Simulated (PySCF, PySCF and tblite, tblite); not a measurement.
# C₅H₇FO: telling isomers apart by computed NMR, part 4 of 4

PySCF and tblite. Atoms count from 0.

## 20. Boltzmann average, isomer B: properties at PW91/pcSseg-1

Job settings and geometry (Å):

```
{"job": {"study": "conf", "smiles": "CC(=O)/C=C/CF", "search": {"seed": 7299, "n_embed": 90, "ff_keep": 18, "window": 2.5, "nmax": 6, "temps": [250, 298.15, 350], "t_ref": 298.15, "order": 0.002}, "level": {"nmr": {"xc": "PW91", "basis": "pcSseg-1"}, "sp": {"xc": "TPSS", "basis": "6-311G**"}, "alter": {"geometry": "GFN1-xTB"}, "change": "PW91/pcSseg-1; energies TPSS/6-311G**; GFN1-xTB geometries"}, "kind": "conf"}, "charge": 0, "multiplicity": 1}
C     -2.482635    -0.301175     0.230717
C     -1.290563     0.178127    -0.562456
O     -1.402845     0.734171    -1.628021
C      0.029198    -0.079935     0.059737
C      1.144951     0.320021    -0.552351
C      2.520200     0.117466    -0.019346
F      2.485918    -0.539905     1.178124
H     -3.402297    -0.066060    -0.300877
H     -2.488323     0.181557     1.207425
H     -2.410427    -1.377514     0.383213
H      0.060231    -0.593739     1.013609
H      1.087394     0.834458    -1.508560
H      3.023256     1.078695     0.148777
H      3.125264    -0.486641    -0.707907
```

Log:

```text
conformer  sym    E(xTB)   E(DFT)   G(298.15 K)  weight  dipole/D
    1     Cs      0.000    0.000    0.000   0.8766    1.480
    2     C1      1.259    3.230    2.539   0.0121    3.625
    3     C1      1.986    3.232    2.670   0.0097    1.747
    4     Cs      1.954    1.087    1.276   0.1017    4.267

mean shielding (ppm) by class
class atoms           250 K   298.15 K      350 K
  0 C  0            147.485    147.732    148.002
  1 C  1            -13.482     -13.52    -13.555
  2 O  2           -296.028   -298.538   -301.234
  3 C  3             52.025     51.783     51.521
  4 C  4             30.297     30.265     30.177
  5 C  5             91.294     91.373     91.459
  6 F  6            412.747    412.725    412.684
  7 H  7,8,9         29.371     29.369     29.368
  8 H  10             24.94     24.958     24.982
  9 H  11            24.428     24.445      24.46
 10 H  12,13         25.939     25.939     25.938
```

Run time: 3.1 min. Hardware: 1 thread of Arm Neoverse V1, shared host. This counts the runs that the step sums up.

Against the first level, at 298 K (shieldings, ppm; largest changes first):

| atoms | CAM-B3LYP/pcSseg-1 in methanol | PW91/pcSseg-1 | change |
| --- | --- | --- | --- |
| O2 | -252.5 | -298.5 | -46.1 |
| F6 | 439.8 | 412.7 | -27.1 |
| C1 | -24.6 | -13.5 | +11.1 |
| C5 | 96.7 | 91.4 | -5.4 |
| C0 | 151.8 | 147.7 | -4.1 |
| C4 | 26.2 | 30.3 | +4.0 |
| C3 | 52.1 | 51.8 | -0.3 |
| H10 | 25.19 | 24.96 | -0.23 |
| H7, H8, H9 | 29.33 | 29.37 | +0.04 |
| H12, H13 | 25.95 | 25.94 | -0.01 |

Weights: from CAM-B3LYP/pcSseg-1 in methanol energies 1: 70 %, 2: 4 %, 3: 2 %, 4: 24 %; from TPSS/6-311G** energies 1: 88 %, 2: 1 %, 3: 1 %, 4: 10 % (with a dispersion term where the level has one and the same thermal terms, so they don't follow from the SCF energies alone). Times: 79 s and 3.1 min.

## 21. Which isomer fits the signals?

Job settings and geometry (Å):

```
{"job": {"study": "set", "relation": "E/Z isomers", "members": [{"smiles": "[CH3:1][C:2](=[O:3])/[CH:4]=[CH:5]\\[CH2:6][F:7]"}, {"smiles": "[CH3:1][C:2](=[O:3])/[CH:4]=[CH:5]/[CH2:6][F:7]"}], "charge": 0, "search": {"seed": 7299, "n_embed": 90, "ff_keep": 18, "window": 2.5, "nmax": 6, "temps": [250, 298.15, 350], "t_ref": 298.15, "order": 0.002}, "level": {"nmr": {"xc": "CAM-B3LYP", "basis": "pcSseg-1", "solvent": "methanol"}}, "dp4": {"C": [2.5, 10], "H": [0.15, 10]}, "second_levels": [{"nmr": {"xc": "PW91", "basis": "pcSseg-1"}, "wide": true, "sp": {"xc": "TPSS", "basis": "6-311G**"}, "alter": {"geometry": "GFN1-xTB"}, "change": "PW91/pcSseg-1; energies TPSS/6-311G**; GFN1-xTB geometries"}], "kind": "set"}, "charge": 0, "multiplicity": 1}
C     -2.210282    -0.504136     0.954635
C     -0.804865     0.018060     0.796023
O     -0.309279     0.812093     1.567553
C     -0.085091    -0.514853    -0.372387
C      1.160945    -0.154783    -0.687479
C      1.985535     0.812841     0.082682
F      3.209280     0.981417    -0.518371
H     -2.684312    -0.050451     1.820506
H     -2.788212    -0.279452     0.060434
H     -2.184893    -1.585190     1.077812
H     -0.614893    -1.226506    -0.988091
H      1.650596    -0.569991    -1.558397
H      1.507446     1.797650     0.139331
H      2.167347     0.462827     1.105587
```

Log:

```text
isomer  G rel   conformers  SMILES
A     2.646      1   CC(=O)/C=C\CF
B     0.000      4   CC(=O)/C=C/CF

signals of isomer B at the second level: probabilities [0.00096, 0.99904]
```

The 2 candidates (E/Z isomers), with energies and dipoles from their ensembles above, at 298 K; shieldings at CAM-B3LYP/pcSseg-1 in methanol:

| isomer | SMILES | conformers | ΔE | ΔG | μ rms (D) |
| --- | --- | --- | --- | --- | --- |
| A | CC(=O)/C=C\CF | 1 | 2.09 | 2.65 | 4.13 |
| B | CC(=O)/C=C/CF | 4 | 0.00 | 0.00 | 3.72 |

Energies in kcal/mol.

The signals of isomer B, computed at a second level (PW91/pcSseg-1 on GFN1-xTB geometries), stand in for a spectrum. The test takes 5 C values, 5 H values (hydrogens on carbon alone). Each candidate's shieldings are matched to them by assigned atoms (like hydrogens of one group may swap) by a straight-line fit, or by a shift alone where signals are few or close (slope 1; a small slope inflates the errors), and the errors are weighed by Student-t tails (C: width 2.5 ppm, H: width 0.15 ppm).

| candidate | C slope | C mean error | C largest | H slope | H mean error | H largest | P(C) | P(H) | P(all) |
| --- | --- | --- | --- | --- | --- | --- | --- | --- | --- |
| A | 1.11 | 3.4 | 5.5 | 0.97 | 0.15 | 0.26 | 3.4 | 2.7 | 0.1 |
| B | 1.10 | 2.2 | 3.2 | 0.97 | 0.07 | 0.16 | 96.6 | 97.3 | 99.9 |

Errors in ppm, probabilities in per cent.

## 22. Summary of results

What follows sums up all 4 parts.

```
                                                      quantity                                                 value
                                          conformers, isomer A  1; the first in weight is no. 1 (Cs), 100 % at 298 K
                             root-mean-square dipole, isomer A                                                4.13 D
averaged ¹³C shifts, isomer A (CAM-B3LYP/pcSseg-1 in methanol)                   213.8, 166.6, 133.1, 92.0, 36.4 ppm
 averaged ¹H shifts, isomer A (CAM-B3LYP/pcSseg-1 in methanol)                            7.25, 6.54, 6.02, 2.44 ppm
                                          conformers, isomer B   4; the first in weight is no. 1 (Cs), 70 % at 298 K
                             root-mean-square dipole, isomer B                                                3.72 D
averaged ¹³C shifts, isomer B (CAM-B3LYP/pcSseg-1 in methanol)                   210.6, 159.8, 133.9, 89.3, 34.2 ppm
 averaged ¹H shifts, isomer B (CAM-B3LYP/pcSseg-1 in methanol)                            7.31, 6.57, 5.81, 2.43 ppm
                                         lowest in free energy                                              isomer B
           signals of B (PW91/pcSseg-1 on GFN1-xTB geometries)                                     best fit B, 100 %
```

In words: The search found one conformer for isomer A in the window, so the averages are its own values. At 298 K conformer 1 holds 70 % of the ensemble for isomer B (75 % at 250 K, 64 % at 350 K). Among conformers of isomer B over 5 %, C0 differs by 5.9 ppm, while the average moves by 0.4 ppm from 250 to 350 K. Going from CAM-B3LYP/pcSseg-1 in methanol to PW91/pcSseg-1 moves O2 of isomer B most, by 46.1 ppm of raw shielding (the geometries differ too); the energies behind both averages, dispersion terms included where typed, rank the same conformer first. The test names the right isomer, B, with 100 %. The stand-in spectrum is computed, so it shares conformers and some errors with the candidates; a measured one would test harder.
